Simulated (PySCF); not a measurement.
**C2H9BOSi (SMILES BOC[SiH2]C) at 6 levels**

We compute a comparison of 6 runs (BLYP/def2-SVP, PBE/def2-SVP, TPSS/def2-SVP, r2SCAN/def2-SVP, revPBE/def2-SVP, CCSD(T)/def2-SVP) of C2H9BOSi. Input form: a Python script.

The results are computed with PySCF 2.14.0.

### 1 Starting point

C2H9BOSi has 14 atoms, charge 0, and is taken as a singlet. SMILES: `BOC[SiH2]C`. The C5–H12 distance was set to 2.404 Å, away from the relaxed value. At this shape the atoms don't form one bonded unit as the SMILES string has it.

Bond lengths: B1–O2 1.340 Å, O2–C3 1.427 Å, C3–Si4 1.894 Å, Si4–C5 1.866 Å, B1–H6 1.203 Å, B1–H7 1.197 Å, C3–H8 1.096 Å, C3–H9 1.095 Å, Si4–H10 1.491 Å, Si4–H11 1.489 Å, C5–H13 1.092 Å, C5–H14 1.092 Å. Some angles: B1–O2–C3 122.3°, O2–C3–Si4 109.9°, C3–Si4–C5 110.7°, O2–B1–H6 120.3°, O2–B1–H7 116.7°, O2–C3–H8 110.4°, O2–C3–H9 107.7°, Si4–C3–H8 110.9°, Si4–C3–H9 110.2°, C3–Si4–H10 107.3°.

### 2 A single-point energy at BLYP/def2-SVP (run 1)

File run.py:

```python
from pyscf import gto, dft

mol = gto.M(
    atom='''
B      2.027090     4.720269     3.488056
O      0.988497     3.059200     1.884813
C      1.685050     0.454591     1.855522
Si     3.315695    -0.338149    -1.231346
C      1.263074     0.487283    -3.975984
H      3.566650     4.031842     5.013065
H      1.341687     6.868321     3.313446
H      2.904112     0.013718     3.471427
H     -0.044994    -0.662238     2.056022
H      3.907746    -3.091669    -1.184480
H      5.733599     1.098609    -1.330556
H     -2.563036    -1.960213    -3.934410
H      2.232693     0.133526    -5.763098
H      0.748502     2.484912    -3.902284
''',
    unit='bohr',
    max_memory=1860,
    verbose=3,
    basis='def2-svp',
)

myscf = dft.RKS(mol)
myscf.xc = 'blyp'
myscf.conv_tol = 1e-10
myscf.grids.level = 5
myscf.kernel()
if not myscf.converged:
    myscf = myscf.newton().run(myscf.mo_coeff, myscf.mo_occ)

etot = myscf.e_tot
print('E(%s) = %.9f' % ('BLYP', etot))
```

Command:

```sh
OMP_NUM_THREADS=1 python run.py
```

What it wrote:

```text
converged SCF energy = -470.733960816299
E(BLYP) = -470.733960816
```

Run time: 45 s. Hardware: 1 thread of Arm Neoverse V2, shared host; peak memory 0.67 GiB.

### 3 A single-point energy at PBE/def2-SVP (run 2)

File input.py:

```python
from pyscf import gto, dft

molecule = gto.Mole()
molecule.atom = [
    ('B', (1.072690, 2.497859, 1.845800)),
    ('O', (0.523090, 1.618859, 0.997400)),
    ('C', (0.891690, 0.240559, 0.981900)),
    ('Si', (1.754590, -0.178941, -0.651600)),
    ('C', (0.668390, 0.257859, -2.104000)),
    ('H', (1.887390, 2.133559, 2.652800)),
    ('H', (0.709990, 3.634559, 1.753400)),
    ('H', (1.536790, 0.007259, 1.837000)),
    ('H', (-0.023810, -0.350441, 1.088000)),
    ('H', (2.067890, -1.636041, -0.626800)),
    ('H', (3.034090, 0.581359, -0.704100)),
    ('H', (-1.356300, -1.037300, -2.082000)),
    ('H', (1.181490, 0.070659, -3.049700)),
    ('H', (0.396090, 1.314959, -2.065000)),
]
molecule.verbose = 3
molecule.basis = 'def2-svp'
molecule.max_memory = 1860
molecule.spin = 0
molecule.charge = 0
molecule.build()

mf = dft.RKS(molecule, xc='pbe')
mf.grids.level = 5
mf.conv_tol = 1e-10
mf.kernel()
if not mf.converged:
    mf = mf.newton().run(mf.mo_coeff, mf.mo_occ)

energy = mf.e_tot
print('E = %.10f Eh' % energy)
```

Command:

```sh
OMP_NUM_THREADS=1 python input.py
```

What it wrote:

```text
converged SCF energy = -470.424692151172
E = -470.4246921512 Eh
```

Run time: 48 s. Hardware: 1 thread of Arm Neoverse V2, shared host; peak memory 0.67 GiB.

Runs 3 to 5 aren't shown in full; the table further down has their settings and results.

### 4 The energy at CCSD(T)/def2-SVP (run 6)

File run.py:

```python
from pyscf import gto, cc

molecule = gto.Mole()
molecule.atom = '''
B      1.072690     2.497859     1.845800
O      0.523090     1.618859     0.997400
C      0.891690     0.240559     0.981900
Si     1.754590    -0.178941    -0.651600
C      0.668390     0.257859    -2.104000
H      1.887390     2.133559     2.652800
H      0.709990     3.634559     1.753400
H      1.536790     0.007259     1.837000
H     -0.023810    -0.350441     1.088000
H      2.067890    -1.636041    -0.626800
H      3.034090     0.581359    -0.704100
H     -1.356300    -1.037300    -2.082000
H      1.181490     0.070659    -3.049700
H      0.396090     1.314959    -2.065000
'''
molecule.max_memory = 1860
molecule.verbose = 4
molecule.basis = 'def2-svp'
molecule.build()

mf = molecule.RHF()
mf.conv_tol = 1e-10
mf.kernel()
if not mf.converged:
    mf = mf.newton().run(mf.mo_coeff, mf.mo_occ)

mycc = cc.CCSD(mf, frozen=9)
mycc.kernel()
e_t = mycc.ccsd_t()
energy = mycc.e_tot + e_t
print('Final energy', energy)
```

Command:

```sh
OMP_NUM_THREADS=1 python run.py
```

What it wrote:

```text
PySCF version 2.14.0

[... 72 lines left out ...]
converged SCF energy = -469.054815134947
[... 12 lines left out ...]
Init t2, MP2 energy = -469.731262223097  E_corr(MP2) -0.676447088149839
[... 13 lines left out ...]
CCSD converged
[... 2 lines left out ...]
Final energy -469.84791399501904
```

Wall time 2.8 min (1 thread of Arm Neoverse V2, shared host); peak memory 1.6 GiB.

### 5 Overview of the runs

```
run             level  integration grid  frozen core orbitals  energy (Eh)  dipole moment (D) of the reference  HOMO energy (eV)  LUMO energy (eV)  wall time
  1     BLYP/def2-SVP                 5                     –  -470.733961                                1.34             -6.45             -4.14       45 s
  2      PBE/def2-SVP                 5                     –  -470.424692                                1.30             -6.61             -4.27       48 s
  3     TPSS/def2-SVP                 5                     –  -470.889950                                1.39             -6.73             -4.23    1.7 min
  4   r2SCAN/def2-SVP                 5                     –  -470.677708                                1.33             -6.82             -4.25    1.7 min
  5   revPBE/def2-SVP                 5                     –  -470.704086                                1.31             -6.59             -4.25       48 s
  6  CCSD(T)/def2-SVP                 –                     9  -469.847914                                1.97             -9.20              0.05    2.8 min
```

### 6 What came out

| quantity | value |
| --- | --- |
| run 6: total energy | -469.84791 Eh |
| run 6: dipole moment (Hartree–Fock density) | 1.97 D |
| run 6: HOMO energy (Hartree–Fock orbitals) | -9.20 eV |
| run 6: LUMO energy (Hartree–Fock orbitals) | 0.05 eV |
| run 6: HOMO–LUMO gap (Hartree–Fock orbitals) | 9.25 eV |
| run 6: correlation energy (9 core orbitals frozen) | -793.1 mEh |
| run 6: (T) correction | -29.15 mEh |
| run 6: T1 diagnostic | 0.025 |

In words: Among the runs that give it from their own density at one geometry, the dipole moment runs from 1.30 D (PBE/def2-SVP) to 1.39 D (TPSS/def2-SVP). Among the like runs compared (one geometry, species and surroundings), the HOMO–LUMO gap runs from 2.31 eV (BLYP/def2-SVP) to 2.58 eV (r2SCAN/def2-SVP). Totals of different functionals can't be ranked against each other. In run 6 the T1 diagnostic is large, so a single reference may not serve. All runs together took 8.6 min, the longest 2.8 min.
